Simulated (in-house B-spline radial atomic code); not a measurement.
**Ac²⁺: density, ELF and screening along the radius**

Aim: the shell structure of Ac²⁺ in the radial density, the electron localisation function and the screened nuclear charge, under several settings.

The numbers are computed with in-house B-spline radial atomic code version 1 (several methods, spin-polarised, as named in each step; spherical all-electron atom at the radial basis limit), except any that are marked as measured or tabulated.

## 1. Starting point

- element: actinium (Z = 89)
- charge: +2
- electrons: 87
- configuration: [Rn] 7s1
- nucleus: point (non-relativistic runs) or finite (X2C runs)

The outer shells:

[Rn] 7s1
```
[Rn] core
7s [↑ ]
```

Where spins are not typed, each open shell is filled with up spins first.

## 2. M06-2X, X2C, [Rn] 7s1

Settings of the run:

```ini
Z = 89
electrons = 87.0
configuration = [Rn] 7s1
hamiltonian = x2c
method = m062x
spin_polarised = True
nucleus = fermi
rms_radius = 5.669742287528599
mass_number = 227
atomic_mass = 227.027750594
speed_of_light = 137.035999084
```

Command:

```sh
$ python run_scf.py task.json out
```

task.json lists these runs, among others, and the program works through them in turn.

Main fields of the result record, rounded:

```text
status: converged
warnings: ["states collapsed into the nucleus by a negative tau potential were left out of the aufbau"]
scf [iteration, energy, orbital gradient]:
  - [1, -25713.8742087, 0.334]
  - [2, -25713.9062728, 0.0051]
  - [3, -25713.9066855, 0.00185]
  - [4, -25713.9067129, 0.00111]
  - [5, -25713.9067272, 0.000531]
  - [6, -25713.9067288, 0.000419]
  - [7, -25713.9067296, 0.000341]
  - [8, -25713.9067302, 0.000354]
  - [9, -25713.9066458, 0.00196]
  - [10, -25713.9066086, 0.00224]
  - [11, -25713.9066856, 0.00117]
  - [12, -25713.9066904, 0.00115]
  - [13, -25713.9064983, 0.00176]
  - [14, -25713.9067032, 0.000926]
  - [15, -25713.9066973, 0.00126]
  - [16, -25713.8999621, 0.0212]
  - [17, -25713.9067254, 0.000813]
  - [18, -25713.90673, 0.00033]
  - [19, -25713.90673, 0.000509]
  - [20, -25713.9067301, 0.00037]
  - [21, -25713.9067303, 0.000415]
  - [22, -25713.9067299, 0.000437]
  - [23, -25713.9067301, 0.000391]
  - [24, -25713.9067307, 0.000297]
  - [25, -25713.9067311, 0.000278]
  - [26, -25713.906731, 0.000178]
  - [27, -25713.9067313, 0.000125]
  - [28, -25713.9067313, 9.49e-05]
  - [29, -25713.9067314, 9.79e-05]
  - [30, -25713.9067314, 9.92e-05]
  - [31, -25713.9067314, 8.14e-05]
  - [32, -25713.9067314, 7.86e-05]
  - [33, -25713.9067314, 8.55e-05]
  - [34, -25713.9067313, 3.68e-05]
  - [35, -25713.9067313, 2.79e-05]
  - [36, -25713.9067313, 9.73e-05]
  - [37, -25713.9067313, 8.84e-05]
  - [38, -25713.9067312, 0.000197]
  - [39, -25713.9067312, 0.000198]
  - [40, -25713.9067312, 0.000206]
  - [41, -25713.9067313, 5.54e-05]
  - [42, -25713.9067313, 3.51e-05]
  - [43, -25713.9067313, 4.71e-06]
  - [44, -25713.9067313, 5.22e-06]
  - [45, -25713.9067313, 5.36e-06]
  - [46, -25713.9067313, 4.7e-06]
  - [47, -25713.9067313, 2.78e-06]
  - [48, -25713.9067313, 1.5e-07]
energy [hartree]: {"total": -25713.9067313, "kinetic": 30975.1769914, "nuclear": -65881.0217348, "coulomb": 9651.13628719, "exact_exchange": -242.685976126, "xc": -216.512299021}
orbitals [hartree, bohr; first row names the columns]:
  - ["name", "occ", "eps", "<r>", "<r^2>", "<1/r>", "r_max"]
  - ["1s up", 1.0, -3932.0533, 0.013411, 0.00025837, 132.4, 0.0075523]
  - ["1s down", 1.0, -3932.0523, 0.013411, 0.00025837, 132.4, 0.0075523]
  - ["2s up", 1.0, -728.72213, 0.059242, 0.0042293, 31.505, 0.050592]
  - ["2s down", 1.0, -728.72119, 0.059242, 0.0042293, 31.505, 0.050592]
  - ["2p up", 3.0, -617.00949, 0.054829, 0.0037002, 23.698, 0.042177]
  - ["2p down", 3.0, -617.00911, 0.054829, 0.0037002, 23.698, 0.042177]
  - ["3s up", 1.0, -183.40626, 0.15476, 0.027563, 11.162, 0.14376]
  - ["3s down", 1.0, -183.40521, 0.15476, 0.027564, 11.162, 0.14376]
  - ["3p up", 3.0, -151.84571, 0.1577, 0.028974, 9.1324, 0.14494]
  - ["3p down", 3.0, -151.84519, 0.1577, 0.028974, 9.1324, 0.14494]
  - ["3d up", 5.0, -120.93033, 0.14418, 0.024322, 8.3107, 0.11851]
  - ["3d down", 5.0, -120.93001, 0.14418, 0.024322, 8.3107, 0.11851]
  - ["4s up", 1.0, -46.609478, 0.33816, 0.12928, 4.6853, 0.32113]
  - ["4s down", 1.0, -46.608138, 0.33817, 0.12928, 4.6852, 0.32114]
  - ["4p up", 3.0, -36.163928, 0.36142, 0.14857, 3.9585, 0.34007]
  - ["4p down", 3.0, -36.163247, 0.36141, 0.14857, 3.9585, 0.34007]
  - ["4d up", 5.0, -24.548321, 0.37737, 0.16411, 3.521, 0.34476]
  - ["4d down", 5.0, -24.547849, 0.37737, 0.16411, 3.5211, 0.34476]
  - ["5s up", 1.0, -10.723002, 0.7144, 0.57137, 2.0269, 0.67404]
  - ["5s down", 1.0, -10.719682, 0.71447, 0.57149, 2.0266, 0.6741]
  - ["5p up", 3.0, -7.4415561, 0.80303, 0.72514, 1.7033, 0.74545]
  - ["5p down", 3.0, -7.4393857, 0.80292, 0.72492, 1.7036, 0.74541]
  - ["4f up", 7.0, -12.215753, 0.37864, 0.16856, 3.1534, 0.30169]
  - ["4f down", 7.0, -12.215413, 0.37864, 0.16856, 3.1534, 0.30169]
  - ["5d up", 5.0, -3.6937164, 0.96503, 1.0598, 1.3693, 0.85889]
  - ["5d down", 5.0, -3.6916177, 0.96482, 1.0593, 1.3696, 0.85878]
  - ["6s up", 1.0, -2.2471665, 1.5854, 2.8019, 0.84314, 1.4595]
  - ["6s down", 1.0, -2.2372282, 1.592, 2.829, 0.83978, 1.4615]
  - ["6p up", 3.0, -1.381869, 1.9126, 4.1007, 0.67887, 1.7295]
  - ["6p down", 3.0, -1.3785749, 1.9209, 4.1425, 0.67654, 1.7293]
  - ["7s up", 1.0, -0.59165074, 3.737, 15.429, 0.33462, 3.4318]
sum_r [bohr^k]: {"-1": 776.7566, "1": 49.40218, "2": 67.53157}
radius_at_0.001 [bohr]: 4.528
radius_enclosing_fraction [bohr]: {"0.5": 0.3414, "0.9": 1.373, "0.99": 3.259}
slater [hartree]:
  F0(6p up,6p up): 0.4702
  F2(6p up,6p up): 0.25724
  F0(6p up,6p down): 0.46922
  F2(6p up,6p down): 0.25643
  F0(6p up,7s up): 0.28909
  G1(6p up,7s up): 0.029098
  F0(6p down,6p down): 0.46825
  F2(6p down,6p down): 0.25563
  F0(6p down,7s up): 0.28891
  F0(7s up,7s up): 0.24098
```

Run time: 3.9 s. Hardware: 1 thread, shared host.

radius_at_0.001 is where the density falls to 0.001 electrons per bohr³. Meta-GGA runs start from a PBE run whose iterations are not counted.

The record's radial tables, every 2nd point:

```tsv
r (bohr)	4πr²n (1/bohr)	ELF	screened charge r·V (e)	reduced gradient s	4πr²(n↑−n↓)
0.00370	104.3	0.9970	86.32	0.7031	0.003179
0.00590	129.8	0.9862	84.92	0.7072	0.003313
0.00941	132.8	0.8947	82.88	0.7619	0.002036
0.0150	114.8	0.4585	79.99	0.7192	0.0002428
0.0239	122.6	0.3762	75.86	0.3549	0.002157
0.0382	168.9	0.7260	70.09	0.3287	0.006019
0.0609	150.7	0.5173	62.65	0.4794	0.00002
0.0972	148.4	0.4813	53.32	0.2054	0.008252
0.155	142.9	0.6329	42.52	0.4316	0.001876
0.247	103.3	0.4164	31.17	0.1628	0.01978
0.394	91.70	0.6549	20.41	0.4468	0.0005285
0.629	37.47	0.4082	12.55	0.3559	0.03770
1.00	20.67	0.5336	7.008	0.5840	0.04639
1.60	8.264	0.5500	3.802	0.5723	0.05198
2.55	2.310	0.4134	2.423	1.268	0.1887
4.07	0.3994	0.3756	2.060	1.870	0.3222
6.49	0.02694	0.8876	2.002	7.191	0.02688
10.4	0.00007	0.0001320	2.000	89.28	0.00007
```

## 3. ωB97X, X2C, [Rn] 7s1

Changes to the settings of step 2:

```diff
@@ -4,3 +4,3 @@
 hamiltonian = x2c
-method = m062x
+method = wb97x
 spin_polarised = True
```

Main fields:

```text
status: converged
scf [iteration, energy, orbital gradient]:
  - [1, -25709.6062989, 1.24]
  - [2, -25712.4665961, 0.1]
  - [3, -25712.6662905, 0.0375]
  - [4, -25712.6900562, 0.0162]
  - [5, -25712.6936432, 0.0034]
  - [6, -25712.6939844, 0.000804]
  - [7, -25712.6940018, 0.000375]
  - [8, -25712.6940047, 5.22e-05]
  - [9, -25712.6940048, 1.09e-05]
  - [10, -25712.6940048, 1.53e-06]
  - [11, -25712.6940048, 1.06e-07]
energy [hartree]: {"total": -25712.6940048, "kinetic": 30977.0435082, "nuclear": -65880.0777532, "coulomb": 9648.28095659, "exact_exchange": -83.03958546, "xc": -374.901130955}
orbitals [hartree, bohr; first row names the columns]:
  - ["name", "occ", "eps", "<r>"]
  - ["1s up", 1.0, -3921.3101, 0.013409]
  - ["1s down", 1.0, -3921.3094, 0.013409]
  - ["2s up", 1.0, -725.29278, 0.059213]
  - ["2s down", 1.0, -725.29235, 0.059213]
  - ["2p up", 3.0, -613.6958, 0.05483]
  - ["2p down", 3.0, -613.69554, 0.05483]
  - ["3s up", 1.0, -181.88593, 0.15459]
  - ["3s down", 1.0, -181.88546, 0.15459]
  - ["3p up", 3.0, -150.39123, 0.15762]
  - ["3p down", 3.0, -150.39093, 0.15762]
  - ["3d up", 5.0, -119.69618, 0.14416]
  - ["3d down", 5.0, -119.69594, 0.14416]
  - ["4s up", 1.0, -45.948914, 0.33764]
  - ["4s down", 1.0, -45.94821, 0.33764]
  - ["4p up", 3.0, -35.548767, 0.36093]
  - ["4p down", 3.0, -35.54826, 0.36093]
  - ["4d up", 5.0, -24.030783, 0.37723]
  - ["4d down", 5.0, -24.030276, 0.37722]
  - ["5s up", 1.0, -10.460279, 0.7162]
  - ["5s down", 1.0, -10.458823, 0.71622]
  - ["5p up", 3.0, -7.2874088, 0.80301]
  - ["5p down", 3.0, -7.2861672, 0.80289]
  - ["4f up", 7.0, -11.888248, 0.37883]
  - ["4f down", 7.0, -11.887762, 0.37883]
  - ["5d up", 5.0, -3.6711008, 0.96069]
  - ["5d down", 5.0, -3.6691788, 0.96051]
  - ["6s up", 1.0, -2.1937854, 1.6044]
  - ["6s down", 1.0, -2.1894266, 1.61]
  - ["6p up", 3.0, -1.3937844, 1.9428]
  - ["6p down", 3.0, -1.3918336, 1.9367]
  - ["7s up", 1.0, -0.62503906, 3.7128]
sum_r [bohr^k]: {"-1": 776.7732, "1": 49.50925, "2": 68.06216}
```

Run time: 7.5 s. Hardware: 1 thread, shared host.

The record's radial tables, every 4th point:

```tsv
r (bohr)	4πr²n (1/bohr)	ELF	screened charge r·V (e)	reduced gradient s	4πr²(n↑−n↓)
0.00369	104.2	0.9970	86.33	0.7030	0.003541
0.00939	132.9	0.8960	82.90	0.7621	0.002166
0.0239	122.5	0.3756	75.86	0.3546	0.001737
0.0607	151.1	0.5213	62.71	0.4806	0.00009
0.154	144.2	0.6407	42.68	0.4278	0.001853
0.393	92.43	0.6594	20.47	0.4442	0.00000
0.998	20.89	0.5405	7.042	0.5937	0.04919
2.54	2.430	0.4646	2.439	1.184	0.1929
6.45	0.02984	0.9762	2.002	6.687	0.02977
```

## 4. PBEsol, X2C, [Rn] 7s1

Changes to the settings of step 3:

```diff
@@ -4,3 +4,3 @@
 hamiltonian = x2c
-method = wb97x
+method = pbesol
 spin_polarised = True
```

Main fields:

```text
status: converged
scf [iteration, energy, orbital gradient]:
  - [1, -25701.1995619, 1.25]
  - [2, -25703.8276306, 0.13]
  - [3, -25704.2800197, 0.0407]
  - [4, -25704.3216401, 0.0171]
  - [5, -25704.3251139, 0.0043]
  - [6, -25704.3257957, 0.00107]
  - [7, -25704.3258234, 0.000115]
  - [8, -25704.3258237, 3.18e-05]
  - [9, -25704.3258237, 3.88e-06]
  - [10, -25704.3258237, 4.29e-07]
energy [hartree]: {"total": -25704.3258237, "kinetic": 30961.4863388, "nuclear": -65863.4367295, "coulomb": 9647.09119144, "xc": -449.466624464}
orbitals [hartree, bohr; first row names the columns]:
  - ["name", "occ", "eps", "<r>"]
  - ["1s up", 1.0, -3914.6629, 0.013415]
  - ["1s down", 1.0, -3914.6623, 0.013415]
  - ["2s up", 1.0, -722.91955, 0.059239]
  - ["2s down", 1.0, -722.91932, 0.059239]
  - ["2p up", 3.0, -611.84951, 0.054834]
  - ["2p down", 3.0, -611.84932, 0.054834]
  - ["3s up", 1.0, -180.70493, 0.15468]
  - ["3s down", 1.0, -180.70471, 0.15468]
  - ["3p up", 3.0, -149.41777, 0.15767]
  - ["3p down", 3.0, -149.41757, 0.15767]
  - ["3d up", 5.0, -118.89748, 0.14416]
  - ["3d down", 5.0, -118.89728, 0.14416]
  - ["4s up", 1.0, -45.277178, 0.33784]
  - ["4s down", 1.0, -45.276862, 0.33784]
  - ["4p up", 3.0, -34.96761, 0.36124]
  - ["4p down", 3.0, -34.967264, 0.36124]
  - ["4d up", 5.0, -23.559525, 0.37758]
  - ["4d down", 5.0, -23.559137, 0.37758]
  - ["5s up", 1.0, -10.120489, 0.71516]
  - ["5s down", 1.0, -10.119785, 0.71514]
  - ["5p up", 3.0, -6.9837449, 0.80257]
  - ["5p down", 3.0, -6.9828511, 0.80251]
  - ["4f up", 7.0, -11.546277, 0.37908]
  - ["4f down", 7.0, -11.545879, 0.37907]
  - ["5d up", 5.0, -3.4516421, 0.96195]
  - ["5d down", 5.0, -3.4502158, 0.96181]
  - ["6s up", 1.0, -1.997827, 1.5971]
  - ["6s down", 1.0, -1.994794, 1.5945]
  - ["6p up", 3.0, -1.2513068, 1.943]
  - ["6p down", 3.0, -1.2446059, 1.9303]
  - ["7s up", 1.0, -0.55174265, 3.6813]
sum_r [bohr^k]: {"-1": 776.5438, "1": 49.45432, "2": 67.62304}
```

Run time: 0.48 s. Hardware: 1 thread, shared host.

Fields along the radius, from the same record (one point in 4):

```tsv
r (bohr)	4πr²n (1/bohr)	ELF	screened charge r·V (e)	reduced gradient s	4πr²(n↑−n↓)
0.00369	104.1	0.9970	86.33	0.7030	0.003278
0.00937	132.9	0.8970	82.91	0.7615	0.001909
0.0238	122.2	0.3731	75.91	0.3577	0.0009218
0.0605	151.4	0.5251	62.77	0.4805	0.0002824
0.154	144.2	0.6405	42.69	0.4274	0.001480
0.390	93.66	0.6649	20.62	0.4368	-0.0001589
0.992	21.17	0.5450	7.091	0.5861	0.04407
2.52	2.493	0.4672	2.443	1.183	0.2046
6.40	0.02861	0.9421	2.002	6.937	0.02846
```

## 5. PBE, non-rel., [Rn] 7d1

Settings of the run:

```ini
Z = 89
electrons = 87.0
configuration = [Rn] 7d1
hamiltonian = nr
method = pbe,pbe
spin_polarised = True
```

Main fields:

```text
status: converged
scf [iteration, energy, orbital gradient]:
  - [1, -23718.971848, 1.16]
  - [2, -23721.8570799, 0.381]
  - [3, -23725.1514219, 0.0513]
  - [4, -23725.2037243, 0.016]
  - [5, -23725.2092164, 0.00422]
  - [6, -23725.2096543, 0.00112]
  - [7, -23725.2096852, 0.000282]
  - [8, -23725.2096871, 3.11e-05]
  - [9, -23725.2096872, 6.08e-06]
  - [10, -23725.2096872, 6.09e-07]
energy [hartree]: {"total": -23725.2096872, "kinetic": 23720.2878625, "nuclear": -56244.0476583, "coulomb": 9210.45800603, "xc": -411.90789743}
orbitals [hartree, bohr; first row names the columns]:
  - ["name", "occ", "eps", "<r>"]
  - ["1s up", 1.0, -3445.8458, 0.016995]
  - ["1s down", 1.0, -3445.8458, 0.016995]
  - ["2s up", 1.0, -593.509, 0.071226]
  - ["2s down", 1.0, -593.50885, 0.071226]
  - ["2p up", 3.0, -573.492, 0.060087]
  - ["2p down", 3.0, -573.49188, 0.060087]
  - ["3s up", 1.0, -147.98574, 0.17785]
  - ["3s down", 1.0, -147.98567, 0.17785]
  - ["3p up", 3.0, -138.27703, 0.16882]
  - ["3p down", 3.0, -138.27697, 0.16882]
  - ["3d up", 5.0, -120.14566, 0.14651]
  - ["3d down", 5.0, -120.14556, 0.14651]
  - ["4s up", 1.0, -36.809253, 0.38219]
  - ["4s down", 1.0, -36.809148, 0.38219]
  - ["4p up", 3.0, -32.392436, 0.38242]
  - ["4p down", 3.0, -32.392321, 0.38242]
  - ["4d up", 5.0, -24.180258, 0.38053]
  - ["4d down", 5.0, -24.180117, 0.38052]
  - ["5s up", 1.0, -8.3203623, 0.80229]
  - ["5s down", 1.0, -8.319981, 0.80229]
  - ["5p up", 3.0, -6.6676169, 0.84097]
  - ["5p down", 3.0, -6.6672596, 0.84097]
  - ["4f up", 7.0, -12.869394, 0.37191]
  - ["4f down", 7.0, -12.869244, 0.37191]
  - ["5d up", 5.0, -3.8188148, 0.95061]
  - ["5d down", 5.0, -3.8184503, 0.95056]
  - ["6s up", 1.0, -1.7736823, 1.7797]
  - ["6s down", 1.0, -1.7715182, 1.7795]
  - ["6p up", 3.0, -1.3129251, 1.9817]
  - ["6p down", 3.0, -1.3106548, 1.9831]
  - ["7d up", 1.0, -0.28047464, 6.2404]
sum_r [bohr^k]: {"-1": 631.9556, "1": 53.29203, "2": 98.56299}
```

It took 0.36 s on 1 thread, shared host.

The record's radial tables, every 4th point:

```tsv
r (bohr)	4πr²n (1/bohr)	ELF	screened charge r·V (e)	reduced gradient s	4πr²(n↑−n↓)
0.00422	53.75	0.9970	86.39	0.4596	-0.00001
0.0112	114.1	0.9267	82.53	0.6335	-0.00001
0.0298	119.2	0.3935	74.21	0.3222	0.0002160
0.0792	141.6	0.4108	58.45	0.3902	0.004002
0.210	104.4	0.3376	35.77	0.3785	0.002839
0.559	40.40	0.2706	14.80	0.5090	0.008588
1.49	8.490	0.3416	4.547	0.5218	0.02994
3.95	0.1633	0.001368	2.344	2.740	0.04359
10.5	0.01871	0.008942	2.002	7.197	0.01871
```

## 6. The runs side by side

| run | total energy (hartree) | highest level (eV) | radius holding 50 / 90 / 99 % (bohr) | radius at n = 0.001 (bohr) | ELF minima on the full grid (bohr) |
| --- | --- | --- | --- | --- | --- |
| M06-2X, X2C, [Rn] 7s1 | -25713.9067 | -16.100 | 0.341 / 1.37 / 3.26 | 4.53 | 0.019, 0.077, 0.20, 0.50, 1.3, 3.2 |
| ωB97X, X2C, [Rn] 7s1 | -25712.6940 | -17.008 | 0.342 / 1.37 / 3.27 | 4.53 | 0.019, 0.077, 0.20, 0.50, 1.3, 3.2 |
| PBEsol, X2C, [Rn] 7s1 | -25704.3258 | -15.014 | 0.342 / 1.37 / 3.26 | 4.53 | 0.019, 0.076, 0.19, 0.49, 1.2, 3.2 |
| PBE, non-rel., [Rn] 7d1 | -23725.2097 | -7.632 | 0.348 / 1.42 / 4.54 | 3.85 | 0.023, 0.079, 0.21, 0.56, 1.5, 4.0 |

In the first run ELF has 6 minima on the grid, which mark the borders between shells. On the record's full grid the screened charge (r times the electrostatic potential) falls from 88.8 near the nucleus to 2.00 at 13 bohr; far out it tends to the net charge, 2. The radius that holds 99 % of the electrons runs from 3.26 bohr (PBEsol, X2C, [Rn] 7s1) to 4.54 bohr (PBE, non-rel., [Rn] 7d1). The grid is coarse (about 26 % a step), so the places of minima are rough. For X2C runs ELF uses the non-relativistic kinetic energy density, and the fields carry no picture-change correction.
